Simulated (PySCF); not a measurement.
**GaH2F (SMILES [H][Ga]([H])[F]) at PBE0/STO-3G**

Aim: the vertical singlet–triplet gap of GaH2F at PBE0/STO-3G, from 2 runs. 

The calculation is run with PySCF 2.14.0.

31 further runs of the same task are left out: 21 that didn't finish, 10 set aside as unsound or not needed.

## (1) Starting point

GaH2F has 4 atoms, charge 0, and is taken as a singlet. SMILES: `[H][Ga]([H])[F]`. Geometry: a GFN2-xTB relaxation, a rough one for these elements and not checked as a minimum.

Bond lengths: Ga1–F4 1.732 Å, Ga1–H2 1.543 Å, Ga1–H3 1.543 Å. Angles: H2–Ga1–F4 115.6°, H3–Ga1–F4 115.6°, H2–Ga1–H3 128.8°.

## (2) A single-point energy at PBE0/STO-3G

The input, input.py:

```python
from pyscf import gto, dft

mol = gto.M(
    atom='''
Ga     0.051230     0.085260     0.000790
H      1.586900    -0.059960     0.013870
H     -0.797470     1.373580    -0.018980
F     -0.840670    -1.398880     0.004310
''',
    spin=0,
    verbose=3,
    basis='sto-3g',
    max_memory=1860,
)

calc0 = dft.RKS(mol, xc='pbe0')
calc0.conv_tol = 1e-10
calc0.grids.level = 5
calc0.kernel()
if not calc0.converged:
    calc0 = calc0.newton().run(calc0.mo_coeff, calc0.mo_occ)

e_final = calc0.e_tot
print('E = %.10f Eh' % e_final)
```

Started as:

```
$ OMP_NUM_THREADS=1 python input.py
```

What it wrote:

```text
converged SCF energy = -2001.50329639263
E = -2001.5032963926 Eh
```

Wall time 3.9 s (1 thread of Arm Neoverse V2, shared host); peak memory 0.22 GiB.

## (3) The triplet

The input, input.xyz:

```xyz
4
FGaH2
Ga     0.051230     0.085260     0.000790
H      1.586900    -0.059960     0.013870
H     -0.797470     1.373580    -0.018980
F     -0.840670    -1.398880     0.004310
```

The input, calc.py:

```python
from pyscf import gto, dft

molecule = gto.M(
    atom='input.xyz',
    verbose=4,
    charge=0,
    basis='sto-3g',
    spin=2,
    max_memory=1860,
)

mf = dft.UKS(molecule, xc='pbe0')
mf.grids.level = 5
mf.conv_tol = 1e-10
mf.kernel()
if not mf.converged:
    mf = mf.newton().run(mf.mo_coeff, mf.mo_occ)

energy = mf.e_tot
print('Final energy', energy)
```

Started as:

```
$ OMP_NUM_THREADS=1 python calc.py
```

What it wrote:

```text
PySCF version 2.14.0

[INPUT] num. atoms = 4
[INPUT] num. electrons = 42
[INPUT] charge = 0
[INPUT] spin (= nelec alpha-beta = 2S) = 2
[INPUT] symmetry False subgroup None
[INPUT] Mole.unit = angstrom
[INPUT] Symbol           X                Y                Z      unit          X                Y                Z       unit  Magmom
[INPUT]  1 Ga     0.051230000000   0.085260000000   0.000790000000 AA    0.096810669361   0.161118049380   0.001492883638 Bohr   0.0
[INPUT]  2 H      1.586900000000  -0.059960000000   0.013870000000 AA    2.998806387072  -0.113307978429   0.026210501348 Bohr   0.0
[INPUT]  3 H     -0.797470000000   1.373580000000  -0.018980000000 AA   -1.506999892557   2.595690010180  -0.035867001844 Bohr   0.0
[INPUT]  4 F     -0.840670000000  -1.398880000000   0.004310000000 AA   -1.588636061138  -2.643500081132   0.008144719597 Bohr   0.0

nuclear repulsion = 110.158828904711
number of shells = 13
number of NR pGTOs = 75
number of NR cGTOs = 25
basis = sto-3g
ecp = {}

[... 33 lines left out ...]
WARN: HOMO -0.322886890496552 >= LUMO -0.548953762506379
[... 74 lines left out ...]
converged SCF energy = -2001.48877784095  <S^2> = 2.0044279  2S+1 = 3.0029505
Final energy -2001.488777840953
```

Run time: 6.9 s. Hardware: 1 thread of Arm Neoverse V2, shared host; peak memory 0.23 GiB.

## (4) What came out

Level: PBE0/STO-3G.

```
                                        quantity           value
                           singlet: total energy  -2001.50330 Eh
                          singlet: dipole moment          0.16 D
                            singlet: HOMO energy        -2.35 eV
                            singlet: LUMO energy         0.61 eV
                          singlet: HOMO–LUMO gap         2.96 eV
                           triplet: total energy  -2001.48878 Eh
                          triplet: dipole moment          0.03 D
     triplet: HOMO energy (highest over α and β)        -2.77 eV
      triplet: LUMO energy (lowest over α and β)        -2.11 eV
                                   triplet: ⟨S²⟩           2.004
vertical energy of the triplet above the singlet        0.395 eV
```

**Reading.** At this shape the triplet lies 0.40 eV (9.1 kcal/mol) above the singlet. In a minimal basis such a difference can be off by several eV, whatever the method.
